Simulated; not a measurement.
# Mg2Zn3Te5: the cost of one run

Computed with an electronic-structure code (DFT PBE, scalar-relativistic, plane waves, PAW, unless a step's input says otherwise).

## Step 1: The system as given

It takes space group R-3m (No. 166, trigonal). Conventional cell: a = 4.140 Å, b = 4.140 Å, c = 50.700 Å, α = 90.00°, β = 90.00°, γ = 120.00°. Mg (site symmetry 3m) has 6 Te at 2.93 Å as nearest neighbours. Around Zn (site symmetry 3m) lie 6 Te at 2.93 Å. Zn (site symmetry -3m) has 6 Te at 2.93 Å as nearest neighbours. Around Te (site symmetry 3m) lie 3 Zn at 2.93 Å and 3 Mg at 2.93 Å. Around Te (site symmetry -3m) lie 6 Mg at 2.93 Å. Te (site symmetry 3m) has 6 Zn at 2.93 Å as nearest neighbours.

As a file:

```
CELL_PARAMETERS angstrom
2.06982 1.19501 16.89998
-2.06982 1.19501 16.89998
0.00000 -2.39002 16.89998
ATOMIC_POSITIONS crystal
Mg 0.70000 0.70000 0.70000
Mg 0.30000 0.30000 0.30000
Zn 0.10000 0.10000 0.10000
Zn 0.90000 0.90000 0.90000
Zn 0.50000 0.50000 0.50000
Te 0.40000 0.40000 0.40000
Te 0.00000 0.00000 0.00000
Te 0.60000 0.60000 0.60000
Te 0.20000 0.20000 0.20000
Te 0.80000 0.80000 0.80000
```

The start is an ordering of an alloy on its end members' structure types: elements ordered on the sites of the ZnTe type, Zn/Mg on Zn (R-3m, No. 166).

## Step 2: The guess as it stands, on a coarse mesh

input.yaml

```yaml
crystal:
  lattice:
    - [2.06981639, 1.19500905, 16.89998006]
    - [-2.06981639, 1.19500905, 16.89998006]
    - [0.0, -2.3900181, 16.89998006]
  atoms:
    - { symbol: Mg, position: [0.7, 0.7, 0.7] }
    - { symbol: Mg, position: [0.3, 0.3, 0.3] }
    - { symbol: Zn, position: [0.1, 0.1, 0.1] }
    - { symbol: Zn, position: [0.9, 0.9, 0.9] }
    - { symbol: Zn, position: [0.5, 0.5, 0.5] }
    - { symbol: Te, position: [0.4, 0.4, 0.4] }
    - { symbol: Te, position: [0.0, 0.0, 0.0] }
    - { symbol: Te, position: [0.6, 0.6, 0.6] }
    - { symbol: Te, position: [0.2, 0.2, 0.2] }
    - { symbol: Te, position: [0.8, 0.8, 0.8] }
basis:
  ecutwfc: 420
kpoints:
  mp_grid: { grid: [6, 6, 6] }
hamiltonian:
  xc: pbe
scf:
  occupations: { method: gaussian, width: 0.1 }
  lower_state_search: "off"
output:
  forces: true
  stress: true
  eigenvalues: true
```

Launch:

```bash
> dft run input.yaml --threads 4 --pin off --max-ram 8192MiB --backend cpu --events-out ev --progress --plain --runs-dir out
```

**Question.** How long does this run take on 4 threads of Arm Neoverse V1, shared host, and how much memory does it need?

About 13 s, with a peak of 1 GiB.
